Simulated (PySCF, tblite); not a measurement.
# C7H11B2N: geometry, infrared bands and NMR shifts

Aim: predict the infrared bands and NMR shifts of C7H11B2N (`C=CCB1C=CB(N)C=C1`).

The runs use tblite 0.8.0 and PySCF 2.14.0, with density-fitted response routines of our own; the level of theory stands in each step. All values are computed, except where a source is named. Atoms count from 0, in the outputs and in this text.

### Step 1. Starting geometry

21 atoms, charge 0, multiplicity 1; geometry from: force field or distance geometry start.

Bonds of the start (Å): C0–C1 1.36, C1–C2 1.46, C2–B3 1.62, B3–C4 1.59, C4–C5 1.33, C5–B6 1.55, B6–N7 1.52, B6–C8 1.58, C8–C9 1.32, C9–B3 1.57, C0–H10 1.08, C0–H11 1.10, C1–H12 1.09, C2–H13 1.12, C2–H14 1.09, C4–H15 1.09, C5–H16 1.08, N7–H17 1.07, N7–H18 1.04, C8–H19 1.08, C9–H20 1.08.

### Step 2. Geometry optimisation with GFN2-xTB

Job settings and geometry (Å):

```
{"job": {"kind": "relax", "xc": "GFN2-xTB", "basis": "xTB"}, "charge": 0, "multiplicity": 1}
C      3.620400     0.033600     0.650600
C      2.798200     0.531400    -0.315600
C      1.775900    -0.363300    -0.845300
B      0.335400     0.322200    -0.580000
C     -0.037500     0.726800     0.907800
C     -1.325300     0.746300     1.230100
B     -2.478400     0.390800     0.263100
N     -3.862900    -0.003700     0.741200
C     -2.068400    -0.026400    -1.201000
C     -0.805700    -0.061700    -1.591300
H      4.390000     0.654000     1.081100
H      3.473000    -1.000600     0.997200
H      2.916200     1.561700    -0.654800
H      1.861400    -0.526000    -1.947000
H      1.778700    -1.321300    -0.317700
H      0.738900     0.990900     1.628700
H     -1.566300     1.033700     2.242600
H     -4.144300    -0.978000     0.393700
H     -3.999900     0.066200     1.773000
H     -2.889600    -0.269800    -1.858800
H     -0.518700    -0.335200    -2.597900
```

The run is started by

```console
$ OMP_NUM_THREADS=1 python probes_run.py task.json out
```

One launch serves the whole session: the jobs run in the order shown.

The log of the run:

```text
step      E/eV     max force
  0    -703.60731    3.235
  1    -704.00380    2.366
  2    -704.23091    1.135
  3    -704.33364    1.265
  4    -704.44215    0.776
  5    -704.47874    0.526
  6    -704.51071    0.505
  7    -704.54475    0.627
  8    -704.57210    0.388
  9    -704.59071    0.263
 10    -704.60405    0.317
 11    -704.61795    0.338
 12    -704.63281    0.456
 13    -704.65218    0.321
 14    -704.66894    0.267
 15    -704.67804    0.280
 16    -704.68371    0.174
 17    -704.68794    0.120
 18    -704.69078    0.111
 19    -704.69281    0.120
 20    -704.69437    0.087
 21    -704.69556    0.071
 22    -704.69632    0.053
 23    -704.69677    0.047
 24    -704.69718    0.053
 25    -704.69773    0.058
 26    -704.69846    0.089
 27    -704.69921    0.083
 28    -704.69978    0.044
 29    -704.70018    0.045
 30    -704.70054    0.051
 31    -704.70095    0.071
 32    -704.70138    0.061
 33    -704.70182    0.054
 34    -704.70223    0.051
 35    -704.70265    0.047
 36    -704.70305    0.051
 37    -704.70338    0.037
 38    -704.70364    0.035
 39    -704.70389    0.040
 40    -704.70424    0.062
 41    -704.70476    0.072
 42    -704.70542    0.060
 43    -704.70614    0.056
 44    -704.70689    0.071
 45    -704.70781    0.080
 46    -704.70904    0.098
 47    -704.71051    0.086
 48    -704.71183    0.075
 49    -704.71286    0.075
 50    -704.71362    0.076
 51    -704.71421    0.073
 52    -704.71474    0.044
 53    -704.71527    0.047
 54    -704.71572    0.055
 55    -704.71625    0.061
 56    -704.71676    0.060
 57    -704.71721    0.059
 58    -704.71768    0.057
 59    -704.71837    0.067
 60    -704.71936    0.065
 61    -704.72029    0.054
 62    -704.72092    0.047
 63    -704.72136    0.050
 64    -704.72171    0.048
 65    -704.72202    0.051
 66    -704.72223    0.030
 67    -704.72240    0.030
 68    -704.72258    0.034
 69    -704.72280    0.034
 70    -704.72302    0.033
 71    -704.72320    0.034
 72    -704.72340    0.045
 73    -704.72369    0.049
 74    -704.72409    0.043
 75    -704.72453    0.040
 76    -704.72491    0.041
 77    -704.72522    0.041
 78    -704.72554    0.039
 79    -704.72592    0.044
 80    -704.72632    0.050
 81    -704.72669    0.040
 82    -704.72700    0.038
 83    -704.72723    0.030
 84    -704.72739    0.027
 85    -704.72751    0.027
 86    -704.72762    0.030
 87    -704.72773    0.022
 88    -704.72784    0.023
 89    -704.72792    0.020
 90    -704.72800    0.016
 91    -704.72807    0.018
 92    -704.72815    0.020
 93    -704.72823    0.025
 94    -704.72833    0.022
 95    -704.72841    0.020
 96    -704.72847    0.019
 97    -704.72852    0.017
 98    -704.72858    0.020
 99    -704.72863    0.023
100    -704.72871    0.024
101    -704.72882    0.025
102    -704.72898    0.028
103    -704.72920    0.032
104    -704.72943    0.039
105    -704.72968    0.042
106    -704.72997    0.041
107    -704.73038    0.046
108    -704.73089    0.045
109    -704.73135    0.047
110    -704.73164    0.036
111    -704.73178    0.069
112    -704.73196    0.028
113    -704.73210    0.027
114    -704.73231    0.032
115    -704.73247    0.039
116    -704.73265    0.036
117    -704.73292    0.049
118    -704.73317    0.042
119    -704.73347    0.044
120    -704.73382    0.048
121    -704.73418    0.037
122    -704.73440    0.028
123    -704.73451    0.019
124    -704.73455    0.015
125    -704.73459    0.011
126    -704.73462    0.009
```

Hardware: 1 thread of Arm Neoverse N1, shared host.

Relaxation path: (not every step is listed)

| step | energy from step 0 (eV) | largest force (eV/Å) |
| --- | --- | --- |
| 0 | 0.0000 | 3.2349 |
| 1 | -0.3965 | 2.3662 |
| 2 | -0.6236 | 1.1346 |
| 3 | -0.7263 | 1.2646 |
| 4 | -0.8348 | 0.7765 |
| 5 | -0.8714 | 0.5256 |
| 6 | -0.9034 | 0.5052 |
| 7 | -0.9374 | 0.6275 |
| 8 | -0.9648 | 0.3878 |
| 19 | -1.0855 | 0.1200 |
| 30 | -1.0932 | 0.0514 |
| 41 | -1.0974 | 0.0722 |
| 52 | -1.1074 | 0.0443 |
| 63 | -1.1141 | 0.0496 |
| 74 | -1.1168 | 0.0434 |
| 85 | -1.1202 | 0.0266 |
| 96 | -1.1212 | 0.0193 |
| 107 | -1.1231 | 0.0461 |
| 118 | -1.1259 | 0.0421 |
| 121 | -1.1269 | 0.0367 |
| 122 | -1.1271 | 0.0283 |
| 123 | -1.1272 | 0.0191 |
| 124 | -1.1272 | 0.0146 |
| 125 | -1.1273 | 0.0112 |
| 126 | -1.1273 | 0.0094 |

Close pairs (by a distance rule), those that changed most:

| bond | before (Å) | after (Å) | change (Å) |
| --- | --- | --- | --- |
| B6–N7 | 1.517 | 1.387 | -0.130 |
| N7–H17 | 1.072 | 1.007 | -0.065 |
| C0–C1 | 1.363 | 1.321 | -0.042 |
| N7–H18 | 1.043 | 1.007 | -0.036 |
| C1–C2 | 1.458 | 1.492 | +0.034 |
| B3–C4 | 1.586 | 1.552 | -0.034 |
| C2–B3 | 1.617 | 1.590 | -0.027 |
| C2–H13 | 1.117 | 1.095 | -0.022 |

The final coordinates are the input of the step that follows.

### Step 3. Infrared spectrum with GFN2-xTB

Job settings and geometry (Å):

```
{"job": {"kind": "ir", "xc": "GFN2-xTB", "basis": "xTB"}, "charge": 0, "multiplicity": 1}
C      3.687912     0.085727     0.657528
C      2.810024     0.624428    -0.169550
C      1.833565    -0.137958    -1.001300
B      0.323791    -0.049791    -0.509068
C     -0.040920     0.460713     0.910770
C     -1.321217     0.566774     1.303275
B     -2.484119     0.154831     0.342943
N     -3.806568     0.249651     0.749157
C     -2.113446    -0.385936    -1.077165
C     -0.828529    -0.491014    -1.454371
H      4.353903     0.683434     1.257274
H      3.776309    -0.982782     0.774064
H      2.745262     1.702641    -0.256932
H      1.907021     0.198785    -2.040203
H      2.114664    -1.196901    -1.004993
H      0.748352     0.744703     1.602390
H     -1.540408     0.937702     2.302532
H     -4.588585    -0.009598     0.170743
H     -4.084527     0.582377     1.657804
H     -2.897084    -0.688043    -1.769197
H     -0.604324    -0.878098    -2.446173
```

The log of the run:

```text
mode    cm-1     km/mol
  1      20.4      0.68
  2      39.2      2.06
  3      69.0      0.89
  4     114.0      1.60
  5     151.5      0.55
  6     256.7      1.15
  7     268.2      0.06
  8     301.5      1.04
  9     333.5      0.85
 10     381.8      4.57
 11     412.3      2.65
 12     490.0      0.52
 13     531.9      0.05
 14     543.9      0.13
 15     580.4      0.87
 16     616.3    192.50
 17     673.5      3.54
 18     694.2      0.38
 19     702.8      0.34
 20     735.4      7.45
 21     807.6      0.63
 22     817.7    155.92
 23     822.4     19.14
 24     883.2     19.51
 25     950.1      5.06
 26     985.6      0.01
 27     995.9      0.05
 28    1023.2     18.96
 29    1037.0     14.71
 30    1084.7    109.20
 31    1109.7    120.93
 32    1153.9     24.56
 33    1186.0      7.20
 34    1193.2     31.07
 35    1222.5     56.23
 36    1261.8    105.44
 37    1299.3     25.58
 38    1333.4      8.70
 39    1349.0      1.14
 40    1397.1    233.87
 41    1417.4     12.71
 42    1449.9      9.54
 43    1533.5    125.60
 44    1590.0     44.82
 45    1620.4     12.32
 46    1714.6     35.55
 47    2929.2     35.30
 48    2946.7     29.53
 49    2968.6     50.23
 50    2973.0    101.25
 51    2990.9    195.49
 52    3001.1     78.25
 53    3039.2     50.74
 54    3090.3     35.90
 55    3113.3     77.26
 56    3473.0      3.94
 57    3510.7      0.69
```

Hardware: 1 thread of Arm Neoverse N1, shared host.

The strongest bands and the atoms that carry them (share of the mass-weighted mode):

| cm⁻¹ | km/mol | atoms |
| --- | --- | --- |
| 616 | 192.5 | H18 39 %, H17 38 %, N7 22 % |
| 818 | 155.9 | B3 16 %, H16 11 % |
| 1085 | 109.2 | B3 38 %, H13 25 % |
| 1110 | 120.9 | B3 31 %, H20 15 %, H19 11 % |
| 1262 | 105.4 | H13 20 %, B3 19 %, C2 12 % |
| 1397 | 233.9 | B6 38 % |
| 1534 | 125.6 | H18 38 %, H17 37 %, N7 19 % |
| 2991 | 195.5 | H20 59 %, H19 31 % |

### Step 4. Nuclear shieldings: PBE0/pcSseg-1

Settings changed since step 3:

```diff
@@ -1,2 +1,2 @@
-{"job": {"kind": "ir", "xc": "GFN2-xTB", "basis": "xTB"}, "charge": 0, "multiplicity": 1}
+{"job": {"kind": "nmr", "xc": "PBE0", "basis": "pcSseg-1"}, "charge": 0, "multiplicity": 1}
 C      3.687912     0.085727     0.657528
```

Level: GIAO PBE0/pcSseg-1 NMR shielding, non-relativistic, gas phase.

The log of the run:

```text
coarse grid: 17656 points
cycle   1  E = -377.1752356090  dE =  1.309e+00  |g| = 5.603e-01  |ddm| = 4.158e+00
cycle   2  E = -377.1811323612  dE = -5.897e-03  |g| = 5.599e-01  |ddm| = 1.084e+00
cycle   3  E = -377.2634368690  dE = -8.230e-02  |g| = 4.626e-02  |ddm| = 5.752e-01
cycle   4  E = -377.2633779279  dE =  5.894e-05  |g| = 4.734e-02  |ddm| = 7.229e-02
cycle   5  E = -377.2639736961  dE = -5.958e-04  |g| = 8.919e-03  |ddm| = 4.501e-02
cycle   6  E = -377.2639941646  dE = -2.047e-05  |g| = 2.988e-03  |ddm| = 9.650e-03
cycle   7  E = -377.2639961435  dE = -1.979e-06  |g| = 5.317e-04  |ddm| = 2.289e-03
final grid: 170960 points
cycle   8  E = -377.3161765440  dE = -4.625e-05  |g| = 9.446e-03  |ddm| = 3.827e-02
cycle   9  E = -377.3161751254  dE =  1.419e-06  |g| = 9.958e-03  |ddm| = 1.671e-02
cycle  10  E = -377.3161995556  dE = -2.443e-05  |g| = 9.076e-04  |ddm| = 8.228e-03
cycle  11  E = -377.3161997368  dE = -1.812e-07  |g| = 2.801e-04  |ddm| = 7.882e-04
cycle  12  E = -377.3161997549  dE = -1.809e-08  |g| = 4.399e-05  |ddm| = 2.439e-04
cycle  13  E = -377.3161997553  dE = -3.623e-10  |g| = 2.343e-05  |ddm| = 6.073e-05
converged SCF energy = -377.3161997553

GIAO shielding tensors (ppm)
atom      isotropic    diamagn.    paramagn.     s11        s22        s33       span
  0 C       67.916     252.987    -185.070    -43.029     91.035    155.742    198.772
  1 C       38.155     256.860    -218.706    -87.253     38.630    163.087    250.340
  2 C      146.877     253.322    -106.446    132.002    142.736    165.891     33.889
  3 B       39.440     189.945    -150.505    -22.710     21.776    119.254    141.965
  4 C       27.217     259.266    -232.048   -102.051      8.000    175.703    277.754
  5 C       22.614     258.429    -235.815   -104.183      8.452    163.572    267.754
  6 B       72.006     195.105    -123.099     35.319     61.565    119.136     83.817
  7 N      154.323     314.473    -160.150     67.743    190.018    205.208    137.465
  8 C       23.338     258.140    -234.802   -102.902      9.459    163.458    266.360
  9 C       25.897     258.524    -232.627   -100.462     11.479    166.673    267.135
 10 H       26.384      28.263      -1.878     23.208     25.834     30.110      6.902
 11 H       26.457      31.553      -5.096     23.083     26.048     30.240      7.156
 12 H       25.333      31.561      -6.228     23.130     25.239     27.631      4.501
 13 H       29.167      31.357      -2.190     25.118     28.875     33.509      8.391
 14 H       29.576      32.666      -3.090     25.727     30.228     32.772      7.046
 15 H       23.952      34.894     -10.942     18.602     23.031     30.222     11.620
 16 H       24.412      33.245      -8.833     20.326     24.359     28.551      8.225
 17 H       27.552      28.639      -1.087     22.691     25.722     34.243     11.552
 18 H       27.546      29.403      -1.858     22.668     25.811     34.158     11.490
 19 H       24.453      31.453      -7.000     20.597     24.480     28.281      7.685
 20 H       24.236      32.577      -8.340     19.808     24.285     28.615      8.807
```

It took 78 s on 1 thread of Arm Neoverse N1, shared host; peak memory 1 GiB.

The references, computed at this level on geometries of the same kind, shield at (ppm): 1H TMS 31.72, 13C TMS 186.9, 15N NH3 267.7, 11B BF3·OEt2 100.1. Their shielding less the atom's gives the shift. The references are single molecules in the gas phase, so shifts against H2O, NH3, PH3, H3PO4 or CFCl3 are not on the usual liquid scales and can be off by tens of ppm. Atoms listed in one row are averaged.

| atoms | environment | σ (ppm) | δ (ppm) | δ scaled to CDCl3 |
| --- | --- | --- | --- | --- |
| C5, C8 | alkene CH | 23.0 | 163.9 | 158.1 |
| C4, C9 | alkene CH | 26.6 | 160.4 | 154.6 |
| C1 | alkene CH | 38.2 | 148.8 | 143.3 |
| C0 | terminal =CH2 carbon | 67.9 | 119.0 | 114.2 |
| C2 | allylic sp3 CH2 bonded to B | 146.9 | 40.0 | 37.2 |
| H15, H20 | hydrogen on an alkene CH | 24.09 | 7.62 | 7.29 |
| H16, H19 | hydrogen on an alkene CH | 24.43 | 7.28 | 6.97 |
| H12 | hydrogen on an alkene CH | 25.33 | 6.38 | 6.12 |
| H10 | hydrogen on a terminal =CH2 carbon | 26.38 | 5.33 | 5.13 |
| H11 | hydrogen on a terminal =CH2 carbon | 26.46 | 5.26 | 5.06 |
| H17, H18 | hydrogen on a nitrogen bonded to B | 27.55 | 4.17 | – |
| H13, H14 | hydrogen on an allylic sp3 CH2 bonded to B | 29.37 | 2.35 | 2.32 |
| B3 | boron bonded to 3 C, in a 6-membered ring | 39.4 | 60.6 | – |
| B6 | boron bonded to 2 C, N, in a 6-membered ring | 72.0 | 28.1 | – |
| N7 | nitrogen bonded to B, 2 H | 154.3 | 113.4 | – |

The scaled column applies a straight-line fit of computed shieldings to shifts measured in CDCl3 (root-mean-square error 0.16 ppm for H, 1.9 ppm for C).

The run also stored atomic charges by several schemes (e):

| atoms | Mulliken | IAO | Hirshfeld | ESP fit |
| --- | --- | --- | --- | --- |
| C0 | -0.16 | -0.34 | -0.12 | -0.58 |
| C1 | -0.26 | -0.11 | -0.03 | 0.04 |
| C2 | -0.39 | -0.41 | -0.14 | -0.40 |
| B3 | 0.60 | 0.26 | 0.17 | 0.62 |
| C4, C9 | -0.33 | -0.24 | -0.11 | -0.44 |
| C5, C8 | -0.29 | -0.22 | -0.10 | -0.18 |
| B6 | 0.53 | 0.22 | 0.14 | 0.42 |
| N7 | -0.41 | -0.50 | -0.22 | -0.89 |

Mayer bond orders: C0–C1 1.99, C1–C2 1.05, C2–B3 0.96, B3–C4 0.99, C4–C5 1.87, C5–B6 0.93, B6–N7 1.36, B6–C8 0.93, C8–C9 1.88, C9–B3 0.97.

Ring of atoms B3, C4, C5, B6, C8, C9: NICS(0) 7.2, NICS(1) 1.0, NICS(1)zz 8.7 ppm (means of both faces).

### Step 5. Results

```
                                                               quantity                                         value
                              strongest single infrared mode (GFN2-xTB)                         1397 cm⁻¹, 234 km/mol
                                           zero-point energy (GFN2-xTB)                                104.6 kcal/mol
13C shifts against TMS (PBE0/pcSseg-1, means over atoms taken as alike)          163.9, 160.4, 148.8, 119.0, 40.0 ppm
 1H shifts against TMS (PBE0/pcSseg-1, means over atoms taken as alike)  7.62, 7.28, 6.38, 5.33, 5.26, 4.17, 2.35 ppm
                            11B shifts against BF3·OEt2 (PBE0/pcSseg-1)                                60.6, 28.1 ppm
                                 15N shifts against NH3 (PBE0/pcSseg-1)                                     113.4 ppm
```

In words: Relaxing lowered the energy by 1.127 eV in 126 steps; the close pair that moved most is B6–N7, from 1.517 to 1.387 Å. All 57 modes are real, so the xTB geometry is a minimum. The strongest single mode, at 1397 cm⁻¹, is spread over many atoms; the largest shares are those of B6. GFN2-xTB is a fitted tight-binding method: band positions and strengths are rough. Its intensities can rank the bands wrongly.
